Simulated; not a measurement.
# C3H8Sn: atomisation energy, by script

A script is to give an atomisation energy; the system is C3H8Sn.

All numbers are computed with the Python package of the program. Level of theory: r2SCAN/def2-SVPD.

## 1. The system

Bond lengths: C1–C2 1.272 Å, C2–C3 1.481 Å, C2–Sn4 2.149 Å, C1–H5 1.134 Å, C1–H6 1.127 Å, C3–H7 1.090 Å, C3–H8 1.181 Å, C3–H9 1.146 Å, Sn4–H10 1.688 Å, Sn4–H11 1.804 Å, Sn4–H12 1.732 Å. Angles (14 of 18 angles, heavy atoms first): C1–C2–C3 121.1°, C1–C2–Sn4 120.2°, C3–C2–Sn4 118.7°, C2–C1–H5 122.2°, C2–C1–H6 124.8°, C2–C3–H7 111.6°, C2–C3–H8 107.8°, C2–C3–H9 114.5°, C2–Sn4–H10 109.8°, C2–Sn4–H11 105.2°, C2–Sn4–H12 108.7°, H5–C1–H6 112.9°, H7–C3–H8 106.8°, H7–C3–H9 110.2°.

No structure file is read: the coordinates are typed or built in the script.

## 2. The code

The input, tae_c3h8sn.py:

```python
from collections import Counter

import dft as az


def energy(molecule, charge=0, unpaired=0):
    calc = (
        molecule.calculation()
        .basis(gaussian="def2-SVPD")
        .functional("r2scan")
        .scf(lower_state_search="off")
    )
    if charge:
        calc = calc.charge(charge)
    if unpaired:
        calc = calc.spin("collinear", total=unpaired)
    return calc.run(threads=1).report["free_energy_ev"]


def main() -> None:
    system = (
        az.Crystal.molecule()
        .atom("C", [-0.8776, 1.3349, 0.0116])
        .atom("C", [-0.2055, 0.2693, 0.1869])
        .atom("C", [0.0492, -0.26, 1.5466])
        .atom("Sn", [0.6478, -0.7585, -1.4964])
        .atom("H", [-1.1147, 1.7376, -1.0217])
        .atom("H", [-1.3355, 1.9489, 0.8381])
        .atom("H", [-0.298, -1.2884, 1.6483])
        .atom("H", [1.218, -0.277, 1.7143])
        .atom("H", [-0.3717, 0.3853, 2.3954])
        .atom("H", [1.6346, 0.2957, -2.3705])
        .atom("H", [-0.7605, -1.2839, -2.4942])
        .atom("H", [1.491, -2.159, -0.9244])
    )

    unpaired = {"C": 2, "Sn": 2, "H": 1}
    counts = Counter(site.symbol for site in system.cartesian_sites)
    atom_energy = {s: energy(az.Crystal.molecule().atom(s, (0, 0, 0)), 0, unpaired[s]) for s in counts}
    whole = energy(system, 0, 0)
    for s, e in atom_energy.items():
        print(f"{s:2s} x{counts[s]}  {e:14.5f} eV")
    print(f"C3H8Sn: {whole:.5f} eV")
    split = sum(counts[s] * e for s, e in atom_energy.items()) - whole
    print(f"atomisation energy (no zero-point term): {23.060548 * split:.1f} kcal/mol, {split / sum(counts.values()):.3f} eV an atom")


if __name__ == "__main__":
    main()
```

## 3. The run

Run with:

```bash
$ python tae_c3h8sn.py
```

Output:

```text
C  x3     -1028.27148 eV
Sn x1     -5832.11368 eV
H  x8       -13.58417 eV
C3H8Sn: -9068.70603 eV
atomisation energy (no zero-point term): 994.0 kcal/mol, 3.592 eV an atom
```

Wall time 4.8 s (1 thread of AMD EPYC 9B14 (Zen 4), shared host); peak memory 0.25 GiB.

## 4. Run by run

The 4 runs, in the order started:

| run | system | unpaired or total moment | energy (eV) | <S²> | SCF cycles | CPU time (s) |
| --- | --- | --- | --- | --- | --- | --- |
| 1 | C | 2 | -1028.2715 | 2.01 | 14 | 0.22 |
| 2 | Sn | 2 | -5832.1137 | 2.01 | 16 | 0.54 |
| 3 | H | 1 | -13.5842 | 0.75 | 7 | 0.15 |
| 4 | C3H8Sn | not set | -9068.7060 | 0.00 | 18 | 3.5 |

Totals carry meaning only in balanced differences at one level of theory.

## 5. Outcome

| quantity | value |
| --- | --- |
| atomisation energy, no zero point | 994.0 kcal/mol |
| runs compared | 4 |

What this shows: Zero-point motion and spin-orbit terms of the atoms are left out, and both would lower it. 994.0 kcal/mol from the electronic energies, without the zero-point term. Reading the output:
- The geometry is a force-field or estimated start, not a minimum of this method, and the basis set is short of its limit. All parts are taken at fixed geometry, without zero-point energy.
- def2 sets replace the cores of elements past krypton by effective core potentials.
- The spin-orbit lowering of heavy atoms is left out.
